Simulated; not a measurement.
# ErSbRh3: a trial structure relaxed

The task: take a trial cell of ErSbRh3 to zero force and stress.

Program: an electronic-structure code. Level of theory: DFT PBE, scalar-relativistic, plane waves, PAW; 4f electrons in the core of a trivalent norm-conserving potential. These are calculated values, not measurements.

## (1) The structure to begin with

Symmetry: Pm-3m, No. 221, cubic system. The conventional cell has a = 4.505 Å, b = 4.505 Å, c = 4.505 Å, α = 90.00°, β = 90.00°, γ = 90.00°. Er (site symmetry m-3m) has 6 Rh at 2.25 Å in its first shell of neighbours. Around Sb (site symmetry m-3m) lie 12 Rh at 3.19 Å. Rh (site symmetry 4/mmm) is surrounded by 2 Er at 2.25 Å.

Coordinates:

```
Er Sb Rh
1.0
     4.50519    0.00000    0.00000
     0.00000    4.50519    0.00000
     0.00000    0.00000    4.50519
Er Sb Rh
1 1 3
Direct
  0.50000 0.50000 0.50000
  0.00000 0.00000 0.00000
  0.00000 0.50000 0.50000
  0.50000 0.00000 0.50000
  0.50000 0.50000 0.00000
```

The cell is invented: random cell by space group and Wyckoff sites (Pm-3m, No. 221). Its size is a rough estimate.

## (2) Probe: one point on a coarse mesh

input.yaml

```yaml
crystal:
  lattice:
    - [4.5051928, 0.0, 0.0]
    - [0.0, 4.5051928, 0.0]
    - [0.0, 0.0, 4.5051928]
  atoms:
    - { symbol: Er, position: [0.5, 0.5, 0.5] }
    - { symbol: Sb, position: [0.0, 0.0, 0.0] }
    - { symbol: Rh, position: [0.0, 0.5, 0.5] }
    - { symbol: Rh, position: [0.5, 0.0, 0.5] }
    - { symbol: Rh, position: [0.5, 0.5, 0.0] }
basis:
  ecutwfc: 770
kpoints:
  mp_grid: { grid: [4, 4, 4] }
hamiltonian:
  xc: pbe
  pseudopotentials:
    kind: paw
    paw: { Er: "pseudopotentials/pbe/nc/lanthanide_3plus/Er.nc.paw" }
scf:
  occupations: { method: gaussian, width: 0.1 }
  lower_state_search: "off"
output:
  forces: true
  stress: true
  eigenvalues: true
```

On the command line:

```sh
$ dft run input.yaml --threads 1 --pin off --max-ram 2560MiB --backend cpu --events-out ev --progress --plain --runs-dir out
```

Log (excerpt; [...] marks lines left out):

```text
[...]
SCF converged after 10 iterations
Free energy (F): -26915.971248 eV
[...]
E sigma→0 (E₀):  -26915.960071 eV
Entropy (-TS):   -0.022355 eV (-4.471 meV/atom)
Fermi energy:    16.433145 eV
[...]
--- Forces (eV/Å), atoms counted from 1 ---
  atom   1  Er     0.00000000    -0.00000000    -0.00000000
  atom   2  Sb    -0.00000000     0.00000000     0.00000000
  atom   3  Rh     0.00000000    -0.00000000    -0.00000000
  atom   4  Rh    -0.00000000    -0.00000000     0.00000000
  atom   5  Rh    -0.00000000     0.00000000    -0.00000000
[...]
--- Stress (GPa, compression-positive) ---
       24.584750       0.000000       0.000000
        0.000000      24.584750       0.000000
        0.000000       0.000000      24.584750
  P = ⅓ Tr σ = 24.5847 GPa (245.847 kbar)
--- Band table (eV; the first three rows and the last of 10) ---
[...]
```

Wall time 7.6 s (1 thread of Arm Neoverse V1, shared host); peak memory 0.44 GiB.

The probe gives pressure 24.6 GPa, largest force 0.00 eV/Å, gap on this mesh none (metal). A guess like this is first relaxed loosely on the coarse mesh.

## (3) Rough relaxation on the coarse mesh

input.yaml, as its differences from that of step 2:

```diff
@@ -27 +27,6 @@
   eigenvalues: true
+relax:
+  adjacent_minimum: "off"
+  f_tol: 0.04
+  max_steps: 70
+  cell: { stress_tol: 0.4 }
```

On the command line:

```sh
$ dft run input.yaml --threads 1 --pin off --max-ram 2560MiB --backend cpu --events-out ev --progress --plain --runs-dir out
```

Log:

```text
Warning: RAYON_NUM_THREADS=1 ignored (pool sized by the plan → 1); use --threads N
Er: read from a norm-conserving record beside PAW files; such a site has no one-centre terms, and under a hybrid no exact exchange with its core (scaled_semilocal), whatever hamiltonian.pseudopotentials.frozen_core_exchange says
Engine: dft, aarch64-unknown-linux-gnu
Pseudopotentials: kind: paw
Pseudopotential: Er, nc, valence charge 11, recommended cutoff 761.918815 eV (normal), <dir>
Pseudopotential: Sb, paw, valence charge 15, recommended cutoff 420 eV (normal), Sb.paw
Pseudopotential: Rh, paw, valence charge 17, recommended cutoff 420 eV (normal), Rh.paw
Functional definition: PBE
  parameter kappa = 0.804
  parameter beta = 0.06672455060314922
  exchange = pbe_x(kappa = kappa, mu = beta*pi^2/3)
  correlation = pbe_c(beta = beta)
Crystal: 5 atoms, lattice volume = 91.441 Å³
Basis set: ecut = 770 eV, 4385 PW (Γ), exchange–correlation on 90×90×90 points (8 copies of the dense FFT grid, shifted against one another)
Bands: 47, of which v1, the nominal top of the filled ones, is band 39 counted from 1 (38 counted from 0)
Symmetry: 48 space group operations
Space group: Pm-3m (ITA 221), of the structure as read, at distance tolerance 4.5e-5 Å
k-points: 10 of 64
Non-local potential: Er, projectors of the file, l = 0: 2, l = 1: 2, l = 2: 2, l = 3: 1
Non-local potential: Sb, projectors of the file, l = 0: 2, l = 1: 2, l = 2: 2, l = 3: 2
Non-local potential: Rh, projectors of the file, l = 0: 3, l = 1: 2, l = 2: 2, l = 3: 1
PAW form: soft (Blöchl's): semilocal exchange-correlation on the pseudo side does not see the compensation charge
PAW one-centre angular grid: Sb, 590 points (default); XC on 64 Gauss nodes
PAW one-centre angular grid: Rh, 590 points (default); XC on 64 Gauss nodes
Initial density: superposition of atomic densities (chi_scale 0.1, normalization cell, long waves kept (reshape's long-wave potential 0.00 eV rms))
Initial wavefunctions: pseudopotential atomic-orbital guess
Functional: x = pbe(κ = 0.804, μ = 0.2195149727645171), c = pbe(β = 0.06672455060314922)
SCF iter   1: F=—  HF=-26921.028984 eV  |F-HF|=—  |Δ(HF+E_count)|=         —  Δρ=1.02e-1  dr2=2.08e1  ethr=3.10e-3  ⟨swp⟩=6.5  Hψ=1741  notcnv=0
preconditioner: auto → Kerker (q_TF=auto, 2.651 Å⁻¹)  [metal: Δε(μ)=0.097 eV  Ē_g=5.973 eV  σ=0.100 eV  W_gap=0.46  n_scr=26 (ndim 8)  ℏωp=23.0 eV  f_vac=0.000  D(μ)=6.27/eV (n_scr^D=80)]
SCF iter   2: F=—  HF=-26917.335375 eV  |F-HF|=—  |Δ(HF+E_count)|=    3.69e0  Δρ=3.91e-2  dr2=4.76e0  ethr=3.10e-3  ⟨swp⟩=3.0  Hψ=819  notcnv=0  defer=22
SCF iter   3: F=—  HF=-26916.211564 eV  |F-HF|=—  |Δ(HF+E_count)|=    1.12e0  Δρ=1.52e-2  dr2=8.78e-1  ethr=3.10e-3  ⟨swp⟩=3.1  Hψ=738  notcnv=0  defer=20
SCF iter   4: F=—  HF=-26915.971537 eV  |F-HF|=—  |Δ(HF+E_count)|=   2.40e-1  Δρ=3.85e-3  dr2=1.15e-2  ethr=1.14e-3  ⟨swp⟩=3.3  Hψ=735  notcnv=0  defer=28
SCF iter   5: F=—  HF=-26915.971426 eV  |F-HF|=—  |Δ(HF+E_count)|=   1.11e-4  Δρ=1.07e-3  dr2=8.38e-4  ethr=1.49e-5  ⟨swp⟩=3.3  Hψ=940  notcnv=0  defer=26
SCF iter   6: F=—  HF=-26915.971325 eV  |F-HF|=—  |Δ(HF+E_count)|=   1.01e-4  Δρ=3.70e-4  dr2=1.13e-4  ethr=1.09e-6  ⟨swp⟩=2.0  Hψ=587  notcnv=0  defer=26
SCF iter   7: F=—  HF=-26915.971332 eV  |F-HF|=—  |Δ(HF+E_count)|=   7.07e-6  Δρ=1.28e-4  dr2=1.54e-5  ethr=1.47e-7  ⟨swp⟩=2.4  Hψ=686  notcnv=0  defer=26
SCF iter   8: F=—  HF=-26915.971248 eV  |F-HF|=—  |Δ(HF+E_count)|=   8.36e-5  Δρ=3.40e-5  dr2=1.29e-6  ethr=2.00e-8  ⟨swp⟩=2.0  Hψ=667  notcnv=0  defer=26
SCF iter   9: F=—  HF=-26915.971248 eV  |F-HF|=—  |Δ(HF+E_count)|=   1.79e-8  Δρ=1.30e-5  dr2=1.63e-7  ethr=1.67e-9  ⟨swp⟩=2.0  Hψ=718  notcnv=0  defer=26
SCF iter  10: F=-26915.971248 eV  HF=-26915.971248 eV  |F-HF|=3.09e-9  |Δ(HF+E_count)|=   3.39e-8  Δρ=5.09e-6  dr2=7.37e-9  ethr=1.30e-10  ⟨swp⟩=12.7  Hψ=2244  notcnv=0
SCF 1 converged in 10 iterations: F = -26915.971248 eV  dr2 = 7.37e-9
relax step   1: F+E_penalty+E_count = -26915.97124838 eV  Δ(F+E_penalty+E_count) = +0.000e0 eV  max|allowed force component| = 7.363e-29 eV/Å  Δτ_max = 0.0000 Å  P = +24.585 GPa  Ω = 91.441 Å³  (10 SCF iters, dr2 threshold 1.00e-7 eV, accepted)
Crystal: 5 atoms, lattice volume = 105.477 Å³
Basis set: ecut = 770 eV, 5137 PW (Γ), exchange–correlation on 90×90×90 points (8 copies of the dense FFT grid, shifted against one another)
Initial density: handed on by an earlier stage of this run
Initial wavefunctions: those handed on with the density
iter 1 solved again at ethr=6.47e-4 eV; its pass at ethr=3.10e-3 eV (dr2=4.98e-1 eV) is discarded
SCF iter   1: F=—  HF=-26917.275051 eV  |F-HF|=—  |Δ(HF+E_count)|=         —  Δρ=1.22e-2  dr2=4.99e-1  ethr=6.47e-4  ⟨swp⟩=1.1  Hψ=2437  notcnv=0
preconditioner: auto → Kerker (q_TF=auto, 2.589 Å⁻¹)  [metal: Δε(μ)=0.040 eV  Ē_g=8.578 eV  σ=0.100 eV  W_gap=0.22  n_scr=26 (ndim 8)  ℏωp=23.2 eV  f_vac=0.000  D(μ)=5.82/eV (n_scr^D=56)]
SCF iter   2: F=—  HF=-26917.192170 eV  |F-HF|=—  |Δ(HF+E_count)|=   8.29e-2  Δρ=7.40e-3  dr2=2.31e-1  ethr=6.47e-4  ⟨swp⟩=2.5  Hψ=520  notcnv=0
SCF iter   3: F=—  HF=-26917.133655 eV  |F-HF|=—  |Δ(HF+E_count)|=   5.85e-2  Δρ=2.17e-3  dr2=1.22e-2  ethr=3.00e-4  ⟨swp⟩=2.9  Hψ=732  notcnv=0
SCF iter   4: F=—  HF=-26917.131456 eV  |F-HF|=—  |Δ(HF+E_count)|=   2.20e-3  Δρ=5.32e-4  dr2=5.93e-4  ethr=1.58e-5  ⟨swp⟩=1.3  Hψ=551  notcnv=0
SCF iter   5: F=—  HF=-26917.131416 eV  |F-HF|=—  |Δ(HF+E_count)|=   4.02e-5  Δρ=1.73e-4  dr2=3.95e-5  ethr=7.70e-7  ⟨swp⟩=2.2  Hψ=760  notcnv=0
SCF iter   6: F=—  HF=-26917.131317 eV  |F-HF|=—  |Δ(HF+E_count)|=   9.92e-5  Δρ=6.59e-5  dr2=6.00e-6  ethr=5.13e-8  ⟨swp⟩=2.0  Hψ=604  notcnv=0
SCF iter   7: F=—  HF=-26917.131317 eV  |F-HF|=—  |Δ(HF+E_count)|=   5.97e-7  Δρ=1.88e-5  dr2=5.93e-7  ethr=7.79e-9  ⟨swp⟩=2.0  Hψ=666  notcnv=0
SCF iter   8: F=-26917.131317 eV  HF=-26917.131317 eV  |F-HF|=3.33e-8  |Δ(HF+E_count)|=   1.95e-8  Δρ=6.97e-6  dr2=5.23e-8  ethr=6.49e-10  ⟨swp⟩=9.4  Hψ=1929  notcnv=0
SCF 2 converged in 8 iterations: F = -26917.131317 eV  dr2 = 5.23e-8
relax step   2: F+E_penalty+E_count = -26917.13131743 eV  Δ(F+E_penalty+E_count) = -1.160e0 eV  max|allowed force component| = 1.804e-29 eV/Å  Δτ_max = 0.0000 Å  P = +4.623 GPa  Ω = 105.477 Å³  energy of the carried Pulay correction = -4.755e-4 eV  (8 SCF iters, dr2 threshold 5.00e-7 eV, accepted)
Crystal: 5 atoms, lattice volume = 109.359 Å³
Basis set: ecut = 770 eV, 5377 PW (Γ), exchange–correlation on 90×90×90 points (8 copies of the dense FFT grid, shifted against one another)
iter 1 solved again at ethr=3.65e-5 eV; its pass at ethr=3.10e-3 eV (dr2=2.81e-2 eV) is discarded
SCF iter   1: F=—  HF=-26917.212170 eV  |F-HF|=—  |Δ(HF+E_count)|=         —  Δρ=3.00e-3  dr2=2.81e-2  ethr=3.65e-5  ⟨swp⟩=2.0  Hψ=2373  notcnv=0
preconditioner: auto → Kerker (q_TF=auto, 2.573 Å⁻¹)  [metal: Δε(μ)=0.063 eV  Ē_g=5.359 eV  σ=0.100 eV  W_gap=0.34  n_scr=26 (ndim 8)  ℏωp=21.0 eV  f_vac=0.000  D(μ)=7.34/eV (n_scr^D=80)]
SCF iter   2: F=—  HF=-26917.207557 eV  |F-HF|=—  |Δ(HF+E_count)|=   4.61e-3  Δρ=1.79e-3  dr2=1.24e-2  ethr=3.65e-5  ⟨swp⟩=1.4  Hψ=475  notcnv=0
SCF iter   3: F=—  HF=-26917.204616 eV  |F-HF|=—  |Δ(HF+E_count)|=   2.94e-3  Δρ=5.24e-4  dr2=9.35e-4  ethr=1.61e-5  ⟨swp⟩=1.9  Hψ=556  notcnv=0
SCF iter   4: F=—  HF=-26917.204463 eV  |F-HF|=—  |Δ(HF+E_count)|=   1.52e-4  Δρ=1.17e-4  dr2=2.64e-5  ethr=1.21e-6  ⟨swp⟩=2.0  Hψ=550  notcnv=0
SCF iter   5: F=—  HF=-26917.204349 eV  |F-HF|=—  |Δ(HF+E_count)|=   1.15e-4  Δρ=4.16e-5  dr2=2.44e-6  ethr=3.42e-8  ⟨swp⟩=2.2  Hψ=706  notcnv=0
SCF iter   6: F=-26917.204349 eV  HF=-26917.204349 eV  |F-HF|=7.49e-8  |Δ(HF+E_count)|=   2.50e-7  Δρ=1.70e-5  dr2=3.93e-7  ethr=6.49e-10  ⟨swp⟩=7.8  Hψ=2179  notcnv=0
SCF 3 converged in 6 iterations: F = -26917.204349 eV  dr2 = 3.93e-7
relax step   3: F+E_penalty+E_count = -26917.20434874 eV  Δ(F+E_penalty+E_count) = -7.303e-2 eV  max|allowed force component| = 3.087e-29 eV/Å  Δτ_max = 0.0000 Å  P = +1.532 GPa  Ω = 109.359 Å³  energy of the carried Pulay correction = -5.954e-4 eV  (6 SCF iters, dr2 threshold 5.00e-7 eV, accepted)
Crystal: 5 atoms, lattice volume = 111.846 Å³
Basis set: ecut = 770 eV, 5449 PW (Γ), exchange–correlation on 90×90×90 points (8 copies of the dense FFT grid, shifted against one another)
iter 1 solved again at ethr=1.40e-5 eV; its pass at ethr=3.10e-3 eV (dr2=1.08e-2 eV) is discarded
SCF iter   1: F=—  HF=-26917.217961 eV  |F-HF|=—  |Δ(HF+E_count)|=         —  Δρ=1.87e-3  dr2=1.09e-2  ethr=1.40e-5  ⟨swp⟩=2.0  Hψ=2044  notcnv=0
preconditioner: auto → Kerker (q_TF=auto, 2.564 Å⁻¹)  [metal: Δε(μ)=0.023 eV  Ē_g=5.240 eV  σ=0.100 eV  W_gap=0.13  n_scr=26 (ndim 8)  ℏωp=20.8 eV  f_vac=0.000  D(μ)=8.18/eV (n_scr^D=80)]
SCF iter   2: F=—  HF=-26917.216182 eV  |F-HF|=—  |Δ(HF+E_count)|=   1.78e-3  Δρ=1.10e-3  dr2=4.72e-3  ethr=1.40e-5  ⟨swp⟩=1.4  Hψ=479  notcnv=0
SCF iter   3: F=—  HF=-26917.215072 eV  |F-HF|=—  |Δ(HF+E_count)|=   1.11e-3  Δρ=3.30e-4  dr2=3.87e-4  ethr=6.13e-6  ⟨swp⟩=1.9  Hψ=556  notcnv=0
SCF iter   4: F=—  HF=-26917.214913 eV  |F-HF|=—  |Δ(HF+E_count)|=   1.59e-4  Δρ=7.51e-5  dr2=1.05e-5  ethr=5.03e-7  ⟨swp⟩=2.0  Hψ=538  notcnv=0
SCF iter   5: F=—  HF=-26917.214913 eV  |F-HF|=—  |Δ(HF+E_count)|=   1.77e-7  Δρ=2.38e-5  dr2=8.81e-7  ethr=1.37e-8  ⟨swp⟩=2.0  Hψ=608  notcnv=0
SCF iter   6: F=-26917.214914 eV  HF=-26917.214914 eV  |F-HF|=6.39e-9  |Δ(HF+E_count)|=   1.62e-7  Δρ=8.50e-6  dr2=1.11e-7  ethr=6.49e-10  ⟨swp⟩=6.9  Hψ=1873  notcnv=0
SCF 4 converged in 6 iterations: F = -26917.214914 eV  dr2 = 1.11e-7
relax step   4: F+E_penalty+E_count = -26917.21491353 eV  Δ(F+E_penalty+E_count) = -1.056e-2 eV  max|allowed force component| = 3.363e-29 eV/Å  Δτ_max = 0.0000 Å  P = -0.125 GPa  Ω = 111.846 Å³  energy of the carried Pulay correction = -6.698e-4 eV  (6 SCF iters, dr2 threshold 5.00e-7 eV, accepted)
Initial wavefunctions: pseudopotential atomic-orbital guess (no wavefunctions were taken with the density)
iter 1 solved again at ethr=5.08e-7 eV; its pass at ethr=3.10e-3 eV (dr2=3.91e-4 eV) is discarded
SCF iter   1: F=—  HF=-26917.213284 eV  |F-HF|=—  |Δ(HF+E_count)|=         —  Δρ=7.62e-4  dr2=1.14e-5  ethr=5.08e-7  ⟨swp⟩=3.0  Hψ=2953  notcnv=0
preconditioner: auto → Kerker (q_TF=auto, 2.564 Å⁻¹)  [metal: Δε(μ)=0.048 eV  Ē_g=5.279 eV  σ=0.100 eV  W_gap=0.26  n_scr=26 (ndim 8)  ℏωp=20.8 eV  f_vac=0.000  D(μ)=8.18/eV (n_scr^D=80)]
SCF iter   2: F=—  HF=-26917.216974 eV  |F-HF|=—  |Δ(HF+E_count)|=   3.69e-3  Δρ=3.86e-4  dr2=2.90e-6  ethr=1.48e-8  ⟨swp⟩=2.0  Hψ=617  notcnv=0
SCF iter   3: F=—  HF=-26917.218118 eV  |F-HF|=—  |Δ(HF+E_count)|=   1.14e-3  Δρ=2.98e-5  dr2=1.01e-7  ethr=3.76e-9  ⟨swp⟩=2.1  Hψ=777  notcnv=0
SCF iter   4: F=—  HF=-26917.218125 eV  |F-HF|=—  |Δ(HF+E_count)|=   6.39e-6  Δρ=3.33e-6  dr2=1.83e-8  ethr=1.31e-10  ⟨swp⟩=2.8  Hψ=781  notcnv=0
SCF iter   5: F=—  HF=-26917.218125 eV  |F-HF|=—  |Δ(HF+E_count)|=   2.85e-9  Δρ=1.78e-6  dr2=4.78e-9  ethr=2.38e-11  ⟨swp⟩=2.1  Hψ=549  notcnv=0
SCF iter   6: F=-26917.218125 eV  HF=-26917.218125 eV  |F-HF|=2.33e-10  |Δ(HF+E_count)|=  6.55e-11  Δρ=5.43e-7  dr2=4.30e-10  ethr=4.16e-12  ⟨swp⟩=4.4  Hψ=1562  notcnv=0
SCF 5 converged in 6 iterations: F = -26917.218125 eV  dr2 = 4.30e-10
relax step   5: F+E_penalty+E_count = -26917.21812463 eV  Δ(F+E_penalty+E_count) = -3.211e-3 eV  max|allowed force component| = 2.606e-29 eV/Å  Δτ_max = 0.0000 Å  P = -0.067 GPa  Ω = 111.846 Å³  stress off target by 6.73e-2 GPa  SCF on the basis re-selected at this cell (its energy is not comparable with the rows above)  (6 SCF iters)
basis re-selected at this cell: Δ(F+E_penalty+E_count) = -3.211e-3 eV, ΔP = +0.057 GPa vs the last step (what re-selecting the basis moved, of the pressure what is left beyond the Pulay correction that the steps carried, after the strain that the cell walked since its last selection, with what the two solves' SCF thresholds leave and, on support functions, any second-order correction that the steps lacked; it is no measure of the basis error at this ecutwfc). This SCF's stress stands 6.73e-2 GPa from its target on what of the cell is left free (relax.cell.stress_tol is 4.00e-1 GPa) and its largest allowed force component is 2.61e-29 eV/Å (relax.f_tol is 4.00e-2 eV/Å): within both
SCF converged after 6 iterations
Free energy (F): -26917.218125 eV
Harris-Foulkes:  -26917.218125 eV  (|F-HF|=2.33e-10)
Internal energy: -26917.177198 eV  (E = F + TS)
E sigma→0 (E₀):  -26917.197662 eV
Entropy (-TS):   -0.040926 eV (-8.185 meV/atom)
Fermi energy:    12.526236 eV
--- Per-component energies (eV) ---
  E_band       = -923.163004
  E_kinetic    = 2251.536038
  E_local      = -9058.017487  (includes V_loc(G=0)·N_el)
  E_nonlocal   = 1439.957608
  E_hartree    = 3451.428431
  E_xc         = -1115.949434
  E_vxc        = -1136.807443  (∫ρ·V_xc dr)
  E_paw        = -15345.595104  (= ΣΔE_a)
  E_vpaw       = -1322.690514  (= ΣTr[D̂ρ^β])
  E_aug_tail   = 0.000105  (compensation charges beyond the density's cutoff)
  E_ewald      = -8540.537355
  E_smearing   = -0.040926  (= −TS)
  E_closure    = -0.000000  (closes the sum)
  Σ components = -26917.218125   (vs F -26917.218125, Δ=0.00e0)
--- Forces (eV/Å), atoms counted from 1 ---
  atom   1  Er     0.00000000    -0.00000000     0.00000000
  atom   2  Sb     0.00000000    -0.00000000     0.00000000
  atom   3  Rh     0.00000000     0.00000000     0.00000000
  atom   4  Rh     0.00000000    -0.00000000    -0.00000000
  atom   5  Rh     0.00000000    -0.00000000     0.00000000
  max |Σ_I F_I| component: 5.23e-29 eV/Å
--- Stress (GPa, compression-positive) ---
       -0.067345      -0.000000       0.000000
       -0.000000      -0.067345      -0.000000
        0.000000      -0.000000      -0.067345
  P = ⅓ Tr σ = -0.0673 GPa (-0.673 kbar)
--- Band table (eV; the first three rows and the last of 10) ---
  k-point 0: bands = ["-64.7570", "-64.7516", "-64.7516", "-36.6592", "-33.0475", "-33.0475", "-33.0475", "-32.6087", "-32.6087", "-32.6087", "-32.6042", "-32.6042", "-32.6042", "-16.7755", "-16.7755", "-16.7742", "-16.7742", "-16.7742", "-10.7414", "-10.7414", "-10.7414", "3.2308", "8.8422", "8.8422", "8.8422", "9.2320", "9.2320", "9.2875", "10.4958", "10.4958", "11.5604", "11.5604", "11.5604", "11.6413", "11.6413", "11.6413", "11.8185", "12.2034", "12.2034", "12.2034", "12.5696", "15.2198", "15.2198", "18.6785", "18.6785", "18.6785", "19.9450"]
  k-point 1: bands = ["-64.7563", "-64.7521", "-64.7516", "-36.6887", "-33.0471", "-33.0471", "-32.9984", "-32.6094", "-32.6082", "-32.6082", "-32.6051", "-32.6051", "-32.6043", "-16.7754", "-16.7751", "-16.7742", "-16.7742", "-16.7742", "-10.8879", "-10.7468", "-10.7468", "3.4168", "8.8353", "8.8920", "9.0852", "9.0852", "9.2595", "9.7378", "10.3422", "10.7551", "10.9217", "10.9217", "11.1791", "11.5575", "11.7617", "11.7617", "12.2038", "12.3579", "12.9127", "12.9127", "13.0256", "15.2310", "15.9473", "17.8085", "17.8476", "17.8476", "18.4558"]
  k-point 2: bands = ["-64.7552", "-64.7529", "-64.7516", "-36.7175", "-33.0468", "-33.0468", "-32.9497", "-32.6104", "-32.6073", "-32.6073", "-32.6065", "-32.6065", "-32.6044", "-16.7754", "-16.7746", "-16.7742", "-16.7742", "-16.7742", "-11.0307", "-10.7521", "-10.7521", "3.6328", "8.1330", "8.9449", "9.2840", "9.3445", "9.3445", "9.6707", "11.0092", "11.0092", "11.1655", "11.1655", "11.1757", "11.2568", "11.4710", "11.7043", "11.9839", "12.2042", "13.5183", "13.8116", "13.8116", "15.2539", "15.8856", "16.7361", "16.7361", "17.2679", "17.5945"]
  k-point 9: bands = ["-64.7529", "-64.7529", "-64.7529", "-36.8287", "-33.0138", "-33.0138", "-32.8269", "-32.6238", "-32.6238", "-32.6238", "-32.5911", "-32.5911", "-32.5911", "-16.7746", "-16.7746", "-16.7746", "-16.7742", "-16.7742", "-11.0517", "-11.0517", "-11.0517", "3.8875", "10.0513", "10.0513", "10.0513", "10.1621", "10.1621", "10.1621", "10.8883", "10.8883", "10.8883", "11.6541", "11.7909", "11.7909", "11.7909", "11.9519", "11.9519", "12.3258", "12.3258", "12.3258", "13.7316", "15.0080", "15.0080", "15.0080", "15.9643", "15.9643", "15.9643"]
--- Relaxed structure (4 steps of the walk, 4 accepted, 1 SCFs on fresh bases) ---
  F+E_penalty+E_count = -26917.21812463 eV   max|allowed force component| = 2.606e-29 eV/Å   (the final SCF, on the basis selected at the relaxed cell)
  cell:  # Å, volume = 111.8457 Å³
    - [4.818070324029287, -1.1716073828355684e-33, -1.7975346147614202e-33]
    - [-6.580260643323056e-34, 4.818070324029287, 0.0]
    - [-1.925929944387236e-33, 0.0, 4.818070324029287]
  atoms:
    - { symbol: Er, position: [0.5, 0.5, 0.5] }
    - { symbol: Sb, position: [-5.566290707361658e-35, 6.679548850721047e-38, 1.5585613981278968e-37] }
    - { symbol: Rh, position: [5.343639079090345e-36, 0.5, 0.5] }
    - { symbol: Rh, position: [0.5, -9.907997459575486e-37, 0.5] }
    - { symbol: Rh, position: [0.5, 0.5, -2.894471167734201e-37] }
```

It took 36 s on 1 thread of Arm Neoverse V1, shared host; peak memory 0.47 GiB.

Step by step:

| step | E - E(step 1) (eV/cell) | largest force component (eV/Å) | pressure (GPa) | volume (Å³) |
| --- | --- | --- | --- | --- |
| 1 | 0.0000 | 0.0000 | 24.58 | 91.44 |
| 2 | -1.1601 | 0.0000 | 4.62 | 105.48 |
| 3 | -1.2331 | 0.0000 | 1.53 | 109.36 |
| 4 | -1.2437 | 0.0000 | -0.12 | 111.85 |
| 5 | -1.2469 | 0.0000 | -0.07 | 111.85 |

Step 1 is the start. Step 5 repeats the geometry before it on a plane-wave basis chosen anew for that cell, so its energy need not be comparable with the rows above.

|  | before | after | change |
| --- | --- | --- | --- |
| a (Å) | 4.505 | 4.818 | +6.9 % |
| b (Å) | 4.505 | 4.818 | +6.9 % |
| c (Å) | 4.505 | 4.818 | +6.9 % |
| volume (Å³/atom) | 18.29 | 22.37 | +22.3 % |
| shortest distance (Å) | 2.253 | 2.409 | +6.9 % |
| space group (0.01 Å) | Pm-3m | Pm-3m | same |

The run keeps the 48 symmetry operations of the start, so it could not have lowered the symmetry.

(Continued in part 2 of 2.)
